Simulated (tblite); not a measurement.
**GFN1-xTB (ALPB water) run of C2HCl5 (pentachloroethane)**

What is the energy difference between two shapes of C2HCl5 (pentachloroethane) at GFN1-xTB (ALPB water)? The job is set up through a Python script.

The results are computed with tblite 0.8.0.

7 further runs of the same task are left out: 1 that didn't finish, 6 set aside as unsound or not needed.

## Step 1: The system as given

C2HCl5: 8 atoms, total charge 0, spin state singlet. SMILES: `ClC(Cl)C(Cl)(Cl)Cl`. The shape is that of a GFN2-xTB optimisation.

Bond lengths: Cl1–C2 1.771 Å, C2–Cl3 1.771 Å, C2–C4 1.523 Å, C4–Cl5 1.767 Å, C4–Cl6 1.777 Å, C4–Cl7 1.776 Å, C2–H8 1.093 Å. Some angles: Cl1–C2–Cl3 110.1°, Cl1–C2–C4 109.7°, Cl3–C2–C4 109.8°, C2–C4–Cl5 111.0°, C2–C4–Cl6 109.0°, C2–C4–Cl7 109.1°, Cl5–C4–Cl6 109.5°, Cl5–C4–Cl7 109.6°, Cl6–C4–Cl7 108.7°, Cl1–C2–H8 108.4°.

## Step 2: The response to a field at GFN1-xTB (ALPB water)

Contents of molecule.sdf:

```

     RDKit          3D

  8  7  0  0  0  0  0  0  0  0999 V2000
   -0.9928   -0.2258    1.8858 Cl  0  0  0  0  0  0  0  0  0  0  0  0
   -0.7758    0.0448    0.1494 C   0  0  0  0  0  0  0  0  0  0  0  0
   -1.5627   -1.2473   -0.7706 Cl  0  0  0  0  0  0  0  0  0  0  0  0
    0.7104    0.0821   -0.1833 C   0  0  0  0  0  0  0  0  0  0  0  0
    1.4922   -1.4468    0.2325 Cl  0  0  0  0  0  0  0  0  0  0  0  0
    0.9058    0.3943   -1.9213 Cl  0  0  0  0  0  0  0  0  0  0  0  0
    1.4746    1.4056    0.7209 Cl  0  0  0  0  0  0  0  0  0  0  0  0
   -1.2517    0.9931   -0.1135 H   0  0  0  0  0  0  0  0  0  0  0  0
  2  1  1  0
  3  2  1  0
  4  2  1  0
  5  4  1  0
  6  4  1  0
  7  4  1  0
  8  2  1  0
M  END
$$$$
```

Contents of job.py:

```python
import json
import numpy as np
from tblite.interface import Calculator
from tblite.library import ffi
from rdkit import Chem

mol = Chem.MolFromMolFile("molecule.sdf", removeHs=False, sanitize=False)
symbols = [a.GetSymbol() for a in mol.GetAtoms()]
numbers = np.array([a.GetAtomicNum() for a in mol.GetAtoms()])
positions = mol.GetConformer().GetPositions() / 0.529177210903

def dipole(field):
    calculator = Calculator("GFN1-xTB", numbers, positions, charge=0, uhf=0)
    calculator.set("verbosity", 0)
    calculator.set("accuracy", 0.01)
    calculator.add("alpb-solvation", "water")
    calculator.add("electric-field", ffi.new("double[3]", list(field)))
    return calculator.singlepoint()

F = 0.001  # field step, atomic units
wfn = dipole([0.0, 0.0, 0.0])
alpha = np.array([(dipole(F * v).get('dipole') - dipole(-F * v).get('dipole')) / (2 * F) for v in np.eye(3)])
print(f"E = {wfn.get('energy'):.8f} Eh")
print("polarizability tensor (bohr^3)")
for row in alpha:
    print("".join(f"{v:12.4f}" for v in row))
w = np.linalg.eigvalsh((alpha + alpha.T) / 2)
print("principal values", np.round(w, 3), " isotropic %.3f" % w.mean())
out = {k: np.asarray(wfn.get(k)).tolist() for k in ("energy", "gradient", "charges", "dipole", "orbital-energies", "orbital-occupations")}
out.update(symbols=symbols, positions=(positions * 0.529177210903).tolist(), alpha=alpha.tolist())
json.dump(out, open("results.json", "w"))
```

On the command line:

```console
$ python job.py
```

Output:

```text
E = -26.01192482 Eh
polarizability tensor (bohr^3)
    114.8293      8.3732      6.3477
      8.3726    137.4887      6.6150
      6.3471      6.6150    155.5056
principal values [111.693 136.725 159.406]  isotropic 135.941
```

It took 0.18 s on 1 thread of Intel Xeon 6975P-C (Granite Rapids), shared host.

## Step 3: The distorted shape at the same level

Contents of molecule.sdf:

```

     RDKit          3D

  8  7  0  0  0  0  0  0  0  0999 V2000
   -1.0024   -0.2876    1.7283 Cl  0  0  0  0  0  0  0  0  0  0  0  0
   -0.7293    0.1639    0.2175 C   0  0  0  0  0  0  0  0  0  0  0  0
   -1.5326   -1.1078   -0.8267 Cl  0  0  0  0  0  0  0  0  0  0  0  0
    0.6360   -0.0222   -0.0755 C   0  0  0  0  0  0  0  0  0  0  0  0
    1.5192   -1.3918    0.4240 Cl  0  0  0  0  0  0  0  0  0  0  0  0
    0.8178    0.4868   -2.0109 Cl  0  0  0  0  0  0  0  0  0  0  0  0
    1.4243    1.4613    0.6723 Cl  0  0  0  0  0  0  0  0  0  0  0  0
   -1.2335    0.8574   -0.0752 H   0  0  0  0  0  0  0  0  0  0  0  0
  2  1  1  0
  3  2  1  0
  4  2  1  0
  5  4  1  0
  6  4  1  0
  7  4  1  0
  8  2  1  0
M  END
$$$$
```

Contents of xtb_job.py:

```python
import json
import numpy as np
from tblite.interface import Calculator
from tblite.library import ffi
from rdkit import Chem

mol = Chem.MolFromMolFile("molecule.sdf", removeHs=False, sanitize=False)
symbols = [a.GetSymbol() for a in mol.GetAtoms()]
numbers = np.array([a.GetAtomicNum() for a in mol.GetAtoms()])
positions = mol.GetConformer().GetPositions() / 0.52917721

def dipole(field):
    calculator = Calculator("GFN1-xTB", numbers, positions, charge=0, uhf=0)
    calculator.set("verbosity", 0)
    calculator.set("accuracy", 0.01)
    calculator.add("alpb-solvation", "water")
    calculator.add("electric-field", ffi.new("double[3]", list(field)))
    return calculator.singlepoint()

F = 0.001  # field step, atomic units
sp = dipole([0.0, 0.0, 0.0])
alpha = np.array([(dipole(F * v).get('dipole') - dipole(-F * v).get('dipole')) / (2 * F) for v in np.eye(3)])
print(f"E = {sp.get('energy'):.8f} Eh")
print("polarizability tensor (bohr^3)")
for row in alpha:
    print("".join(f"{v:12.4f}" for v in row))
w = np.linalg.eigvalsh((alpha + alpha.T) / 2)
print("principal values", np.round(w, 3), " isotropic %.3f" % w.mean())
out = {k: np.asarray(sp.get(k)).tolist() for k in ("energy", "gradient", "charges", "dipole", "orbital-energies", "orbital-occupations")}
out.update(symbols=symbols, positions=(positions * 0.529177210903).tolist(), alpha=alpha.tolist())
json.dump(out, open("results.json", "w"))
```

On the command line:

```console
$ python xtb_job.py
```

Output:

```text
E = -25.92846499 Eh
polarizability tensor (bohr^3)
    122.8780     14.4646     10.4812
     14.4623    145.6990      0.5122
     10.4796      0.5126    176.6122
principal values [114.487 151.78  178.923]  isotropic 148.396
```

Wall time 0.2 s (1 thread of Intel Xeon 6975P-C (Granite Rapids), shared host).

## Step 4: Outcome

At GFN1-xTB (ALPB water):

| quantity | value |
| --- | --- |
| first shape: total energy | -26.01192 Eh |
| first shape: dipole moment | 1.61 D |
| first shape: HOMO energy | -12.60 eV |
| first shape: LUMO energy | -6.89 eV |
| first shape: HOMO–LUMO gap | 5.71 eV |
| first shape: largest force on an atom | 0.255 eV/Å |
| first shape: mean static polarisability | 135.9 bohr³ |
| distorted shape: total energy | -25.92846 Eh |
| distorted shape: dipole moment | 1.57 D |
| distorted shape: HOMO energy | -12.37 eV |
| distorted shape: LUMO energy | -8.30 eV |
| distorted shape: HOMO–LUMO gap | 4.08 eV |
| distorted shape: largest force on an atom | 10.928 eV/Å |
| distorted shape: mean static polarisability | 148.4 bohr³ |
| energy change with the atoms displaced | 2.271 eV |

In words: With the atoms displaced the energy rises by 2.27 eV (219 kJ/mol). The first shape isn't relaxed at this level, so the change isn't measured from a minimum. The largest force (first shape) is 0.26 eV/Å: the shape isn't a stationary point for this species at this level.
